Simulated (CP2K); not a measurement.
# C2H5BO (SMILES BOC=C): a chain of runs

Aim: a geometry optimisation (AM1), then the harmonic vibrations, then a saddle-point search of C2H5BO. 

The results are computed with CP2K 2026.2.

4 further runs of the same task are left out: 3 that didn't finish, 1 set aside as unsound or not needed.

## (1) The structure to begin with

C2H5BO has 9 atoms, charge 0, and is taken as a singlet. SMILES: `BOC=C`. The coordinates come from a PBE0-D4/def2-TZVP relaxation. This is one conformer, not always the lowest. The run starts from this shape.

Bond lengths: B1–O2 1.350 Å, O2–C3 1.366 Å, C3–C4 1.321 Å, B1–H5 1.193 Å, B1–H6 1.201 Å, C3–H7 1.087 Å, C4–H8 1.081 Å, C4–H9 1.083 Å. Angles: B1–O2–C3 122.1°, O2–C3–C4 121.5°, O2–B1–H5 116.7°, O2–B1–H6 119.8°, O2–C3–H7 114.8°, C4–C3–H7 123.7°, C3–C4–H8 119.7°, C3–C4–H9 121.3°, H5–B1–H6 123.6°, H8–C4–H9 119.0°.

## (2) A structure relaxation at AM1 (run 1)

File qs.inp:

```
&GLOBAL
 PROJECT qs
 RUN_TYPE GEO_OPT
 PRINT_LEVEL LOW
&END GLOBAL
&FORCE_EVAL
 METHOD QS
 &DFT
  &QS
   METHOD AM1
   EPS_DEFAULT 1.0E-10
   &SE
    &COULOMB
     CUTOFF [angstrom] 50
     RC_RANGE [angstrom] 0
    &END COULOMB
    &EXCHANGE
     CUTOFF [angstrom] 50
     RC_RANGE [angstrom] 0
    &END EXCHANGE
   &END SE
  &END QS
  &POISSON
   PERIODIC NONE
   POISSON_SOLVER ANALYTIC
  &END POISSON
  ! self-consistent field
  &SCF
   SCF_GUESS ATOMIC
   EPS_SCF 1.0E-07
   MAX_SCF 150
   &DIAGONALIZATION
    ALGORITHM STANDARD
   &END DIAGONALIZATION
   &MIXING
    METHOD DIRECT_P_MIXING
    ALPHA 0.4
   &END MIXING
  &END SCF
  ! extra output
  &PRINT
   &MOMENTS
    PERIODIC F
    REFERENCE COM
    MAX_MOMENT 1
   &END MOMENTS
   &MULLIKEN OFF
   &END MULLIKEN
   &HIRSHFELD OFF
   &END HIRSHFELD
  &END PRINT
 &END DFT
 &SUBSYS
  &CELL
   ABC 9.3 13.2 10.4
   PERIODIC NONE
  &END CELL
  &COORD
   B     -0.224500     1.789200    -0.267000
   O      0.096200     0.521900    -0.603800
   C      0.011700    -0.509900     0.286900
   C      0.329600    -1.745100    -0.055400
   H     -0.114900     2.614700    -1.121900
   H     -0.597500     2.033600     0.847700
   H     -0.332700    -0.228700     1.279200
   H      0.251800    -2.540000     0.672900
   H      0.668900    -1.981800    -1.055800
  &END COORD
  &TOPOLOGY
   &CENTER_COORDINATES
   &END CENTER_COORDINATES
  &END TOPOLOGY
 &END SUBSYS
&END FORCE_EVAL
&MOTION
 &GEO_OPT
  OPTIMIZER LBFGS
  MAX_ITER 100
  MAX_FORCE 1.0E-04
  RMS_FORCE 6.7E-05
 &END GEO_OPT
 &PRINT
  &TRAJECTORY
   &EACH
    GEO_OPT 1
   &END EACH
  &END TRAJECTORY
  &FORCES ON
   &EACH
    GEO_OPT 1
   &END EACH
  &END FORCES
  &RESTART OFF
  &END RESTART
  &RESTART_HISTORY OFF
  &END RESTART_HISTORY
 &END PRINT
&END MOTION
```

On the command line:

```bash
$ OMP_NUM_THREADS=1 cp2k.psmp qs.inp > qs.out
```

The program printed:

```text
CP2K| version string:                                       CP2K version 2026.2
[...]
 GLOBAL| Method name                                                        CP2K
[...]
 GLOBAL| Run type                                                        GEO_OPT
[...]
                             - Atoms:                                          9
[...]
                             - Spherical basis functions:                     21
[...]
 Number of electrons:                                                         22
[...]
     1 P_Mix/Diag. 0.40E+00    0.0     0.83510265       -19.8154986093 -1.98E+01
[...]
  *** SCF run converged in    17 steps ***
[...]
 ENERGY| Total FORCE_EVAL ( QS ) energy [hartree]            -26.257587764264080
[...]
 OPT| Step number                                                              1
[...]
 OPT| Total energy [hartree]                                      -26.2598272778
[...]
 OPT| Step number                                                             24
[...]
 OPT| Total energy [hartree]                                      -26.2610661390
[...]
 OPT| Step number                                                             25
[...]
 OPT| Total energy [hartree]                                      -26.2610663712
[...]
 ***                    GEOMETRY OPTIMIZATION COMPLETED                      ***
[...]
     8 DIIS/Diag.  0.44E-07    0.0     0.00000004       -26.2610663712 -1.28E-13
  *** SCF run converged in     8 steps ***
  Core-core repulsion energy [eV]:                           1295.71954737552733
  Core Hamiltonian energy [eV]:                             -1120.21315038988973
  Two-electron integral energy [eV]:                        -1780.21270898842477
  Electronic energy [eV]:                                   -2010.31950488410212
  Total energy [eV]:                                         -714.59995750857490
  Atomic reference energy [eV]:                               713.01550323186154
  Heat of formation [kcal/mol]:                               -36.53838653053521
[...]
 SE_DIPOLE| Moment [Debye]          0.26130722       0.43588299      -1.13651546
 SE_DIPOLE| Derivative [a.u.]       0.00000000       0.00000000       0.00000000
 ENERGY| Total FORCE_EVAL ( QS ) energy [hartree]            -26.261066371176106
[...]
```

Run time: 1.6 s. Hardware: 1 thread of Intel Xeon 6975P-C (Granite Rapids), shared host; peak memory 0.19 GiB.

Step by step:

| step | energy from the first frame kept (eV) | largest force (eV/Å) |
| --- | --- | --- |
| 1 | 0.0000 | 0.9375 |
| 3 | -0.0235 | 0.1849 |
| 5 | -0.0305 | 0.1374 |
| 7 | -0.0326 | 0.0713 |
| 9 | -0.0330 | 0.0710 |
| 11 | -0.0332 | 0.0425 |
| 13 | -0.0334 | 0.0391 |
| 15 | -0.0336 | 0.0184 |
| 17 | -0.0336 | 0.0114 |
| 19 | -0.0336 | 0.0171 |
| 21 | -0.0337 | 0.0155 |
| 23 | -0.0337 | 0.0180 |
| 25 | -0.0337 | 0.0038 |
| 26 | -0.0337 | 0.0038 |

After the run. Bond lengths: B1–O2 1.349 Å, O2–C3 1.397 Å, C3–C4 1.334 Å, B1–H5 1.193 Å, B1–H6 1.193 Å, C3–H7 1.100 Å, C4–H8 1.096 Å, C4–H9 1.097 Å. Angles: B1–O2–C3 118.2°, O2–C3–C4 118.4°, O2–B1–H5 111.7°, O2–B1–H6 121.7°, O2–C3–H7 115.6°, C4–C3–H7 126.0°, C3–C4–H8 121.0°, C3–C4–H9 122.6°, H5–B1–H6 126.5°, H8–C4–H9 116.4°.

## (3) The harmonic vibrations at AM1 (run 2)

File calc.inp:

```
&GLOBAL
  PROJECT_NAME calc
  RUN_TYPE VIBRATIONAL_ANALYSIS
  PRINT_LEVEL LOW
&END GLOBAL
&FORCE_EVAL
  METHOD Quickstep
  &DFT
    &QS
      METHOD AM1
      EPS_DEFAULT 1.0E-10
      &SE
        &COULOMB
          CUTOFF [angstrom] 50
          RC_RANGE [angstrom] 0
        &END COULOMB
        &EXCHANGE
          CUTOFF [angstrom] 50
          RC_RANGE [angstrom] 0
        &END EXCHANGE
      &END SE
    &END QS
    &POISSON
      PERIODIC NONE
      POISSON_SOLVER ANALYTIC
    &END POISSON
    &SCF
      SCF_GUESS ATOMIC
      EPS_SCF 1.0E-08
      MAX_SCF 150
      &DIAGONALIZATION
        ALGORITHM STANDARD
      &END DIAGONALIZATION
      &MIXING
        METHOD DIRECT_P_MIXING
        ALPHA 0.4
      &END MIXING
    &END SCF
    &PRINT
      &MOMENTS
        PERIODIC F
        REFERENCE COM
        MAX_MOMENT 1
      &END MOMENTS
      &MULLIKEN OFF
      &END MULLIKEN
      &HIRSHFELD OFF
      &END HIRSHFELD
    &END PRINT
  &END DFT
  &SUBSYS
    &CELL
      ABC 9.3 13.1 10.5
      PERIODIC NONE
    &END CELL
    &COORD
      B      4.385374     8.346832     4.872267
      O      4.716213     7.095390     4.491896
      C      4.614978     6.069708     5.435475
      C      4.942376     4.830837     5.063375
      H      4.513876     9.127930     3.980375
      H      4.014778     8.588183     5.979856
      H      4.264858     6.374596     6.433061
      H      4.878919     3.994093     5.768470
      H      5.285929     4.590182     4.050175
    &END COORD
    &TOPOLOGY
      &CENTER_COORDINATES
      &END CENTER_COORDINATES
    &END TOPOLOGY
  &END SUBSYS
&END FORCE_EVAL
&VIBRATIONAL_ANALYSIS
  DX 0.005
  INTENSITIES T
  NPROC_REP 1
  &PRINT
    &PROGRAM_RUN_INFO ON
    &END PROGRAM_RUN_INFO
  &END PRINT
&END VIBRATIONAL_ANALYSIS
```

On the command line:

```bash
$ OMP_NUM_THREADS=1 cp2k.psmp -i calc.inp -o calc.out
```

The program printed:

```text
CP2K| version string:                                       CP2K version 2026.2
[...]
 GLOBAL| Method name                                                        CP2K
[...]
 GLOBAL| Run type                                           VIBRATIONAL_ANALYSIS
[...]
                             - Atoms:                                          9
[...]
                             - Spherical basis functions:                     21
[...]
  Dipole moment [Debye]
    X=    0.00025108 Y=   -0.00658261 Z=   -0.00801951     Total=     0.01037817
 VIB|
[...]
 VIB|Frequency (cm^-1)  7.2226985564E+01    3.2651746598E+02    3.9957563555E+02
 VIB|IR int (KM/Mole)   5.2751464425E-01    4.2438336971E-01    1.8508927873E+00
[...]
 VIB|Frequency (cm^-1)  1.8388469170E+03    3.1733692587E+03    3.1966918178E+03
 VIB|IR int (KM/Mole)   3.6504421609E+01    1.0087467559E+01    2.1835375782E+01
[...]
 VIB|Frequency (cm^-1)  3.2020642424E+03    3.2231545803E+03    3.3136636637E+03
 VIB|IR int (KM/Mole)   4.2754016698E+01    5.0891558851E+01    4.2572100445E+01
[...]
```

It took 2.4 s on 1 thread of Intel Xeon 6975P-C (Granite Rapids), shared host; peak memory 0.19 GiB.

## (4) A transition-state search at AM1 (run 3)

File qs.inp:

```
&GLOBAL
  PROJECT qs
  RUN_TYPE GEO_OPT
  PRINT_LEVEL LOW
&END

&FORCE_EVAL
  METHOD Quickstep
  &DFT
    &QS
      METHOD AM1
      EPS_DEFAULT 1.0E-10
      &SE
        &COULOMB
          CUTOFF [angstrom] 50
          RC_RANGE [angstrom] 0
        &END
        &EXCHANGE
          CUTOFF [angstrom] 50
          RC_RANGE [angstrom] 0
        &END
      &END
    &END
    &POISSON
      PERIODIC NONE
      POISSON_SOLVER ANALYTIC
    &END
    &SCF
      SCF_GUESS ATOMIC
      EPS_SCF 1.0E-08
      MAX_SCF 150
      &DIAGONALIZATION
        ALGORITHM STANDARD
      &END
      &MIXING
        METHOD DIRECT_P_MIXING
        ALPHA 0.4
      &END
    &END
    &PRINT
      &MOMENTS
        PERIODIC F
        REFERENCE COM
        MAX_MOMENT 1
      &END
      &MULLIKEN OFF
      &END
      &HIRSHFELD OFF
      &END
    &END
  &END
  &SUBSYS
    &CELL
      ABC 9.3 13.1 10.6
      PERIODIC NONE
    &END
    &COORD
      B      4.221527     8.318333     4.823637
      O      4.874688     7.123024     4.538929
      C      4.746304     6.092661     5.474503
      C      4.805895     4.806919     5.022817
      H      4.382802     9.105119     3.941449
      H      3.579000     8.512321     5.850562
      H      4.622963     6.437266     6.539547
      H      4.757137     3.972817     5.732364
      H      4.919747     4.526008     3.941293
    &END
    &TOPOLOGY
      &CENTER_COORDINATES
      &END
    &END
  &END
&END

&MOTION
  &GEO_OPT
    TYPE TRANSITION_STATE
    OPTIMIZER CG
    MAX_ITER 60
    MAX_FORCE 6.0E-4
    RMS_FORCE 4.0E-4
    &CG
      &LINE_SEARCH
        TYPE 2PNT
        &2PNT
          MAX_ALLOWED_STEP 0.15
          LINMIN_GRAD_ONLY T
        &END
      &END
    &END
    &TRANSITION_STATE
      METHOD DIMER
      &DIMER
        DR [angstrom] 0.01
        INTERPOLATE_GRADIENT T
        ANGLE_TOLERANCE [deg] 5.0
        &ROT_OPT
          OPTIMIZER CG
          MAX_ITER 10
          &CG
            &LINE_SEARCH
              TYPE 2PNT
              &2PNT
                MAX_ALLOWED_STEP 0.15
              &END
            &END
          &END
        &END
        &DIMER_VECTOR
           -0.20481  -0.03562  -0.06079
            0.19809   0.03454   0.05879
            0.16416   0.02869   0.04878
           -0.17060  -0.02990  -0.05070
           -0.16384  -0.02851  -0.04866
           -0.54472  -0.09483  -0.16162
            0.44763   0.07834   0.13311
           -0.15223  -0.02660  -0.04513
           -0.45773  -0.08022  -0.13610
        &END
      &END
    &END
  &END
  &PRINT
    &TRAJECTORY
      &EACH
        GEO_OPT 1
      &END
    &END
    &FORCES ON
      &EACH
        GEO_OPT 1
      &END
    &END
    &RESTART OFF
    &END
    &RESTART_HISTORY OFF
    &END
  &END
&END
```

On the command line:

```bash
$ OMP_NUM_THREADS=1 cp2k.psmp -i qs.inp > qs.out 2>&1
```

The program printed:

```text
CP2K| version string:                                       CP2K version 2026.2
 CP2K| Input file name                                                    qs.inp

[... 175 lines left out ...]
  Total energy [eV]:                                         -714.44409124966785
[... 329 lines left out ...]
 OPT| Convergence limit for maximum step size                       0.0030000000
[... 324 lines left out ...]
  Total energy [eV]:                                         -714.39322876100766
[... 283 lines left out ...]
  Heat of formation [kcal/mol]:                               -31.06680555288058
[... 298 lines left out ...]
 SE_DIPOLE| Moment [Debye]          0.76421588       0.16644758       0.99334978
[... 313 lines left out ...]
 OPT| Angle step size is converged                                           YES
[... 352 lines left out ...]
  Total energy [eV]:                                         -711.20108063638293
[... 319 lines left out ...]
  Heat of formation [kcal/mol]:                                46.00952711722819
[... 292 lines left out ...]
 write_final_structure: Done!
[... 3 lines left out ...]
 -------------------------------------------------------------------------------
 -                                                                             -
 -                                T I M I N G                                  -
 -                                                                             -
 -------------------------------------------------------------------------------
 SUBROUTINE                       CALLS  ASD         SELF TIME        TOTAL TIME
                                MAXIMUM       AVERAGE  MAXIMUM  AVERAGE  MAXIMUM
 CP2K                                 1  1.0    0.004    0.004    7.094    7.094
 cp_geo_opt                           1  2.0    0.000    0.000    7.086    7.086
 geoopt_cg                           61  7.9    0.004    0.004    7.086    7.086
[... 6 lines of this table left out ...]
 scf_env_do_scf                     301 13.2    0.008    0.008    6.141    6.141
 scf_env_do_scf_inner_loop         5640 14.1    0.206    0.206    6.132    6.132
 cg_linmin                          121  7.5    0.000    0.000    4.401    4.401
 qs_scf_new_mos                    5640 15.1    0.038    0.038    4.288    4.288
 tslmin_2pnt                         60  6.0    0.001    0.001    3.004    3.004
 cp_rot_opt                          60  7.0    0.001    0.001    2.643    2.643
 -------------------------------------------------------------------------------

 -------------------------------------------------------------------------------
```

It took 8.1 s on 1 thread of Intel Xeon 6975P-C (Granite Rapids), shared host; peak memory 0.18 GiB.

The run stopped without converging.

## (5) Outcome

| quantity | value |
| --- | --- |
| run 1, AM1: total energy at the end | -26.26107 Eh |
| run 1, AM1: dipole moment | 1.24 D |
| run 1, AM1: heat of formation | -36.5 kcal/mol |
| run 2, AM1: lowest harmonic wavenumber | 72 cm⁻¹ |
| run 2, AM1: highest harmonic wavenumber | 3314 cm⁻¹ |
| run 2, AM1: zero-point energy | 188.9 kJ/mol |
| run 3, AM1 | no result (not converged) |

The optimisation (run 1, AM1) took 25 steps. All 21 modes (run 2, AM1) are real, so the shape is a minimum at this level. 1 of the 3 runs did not end normally.
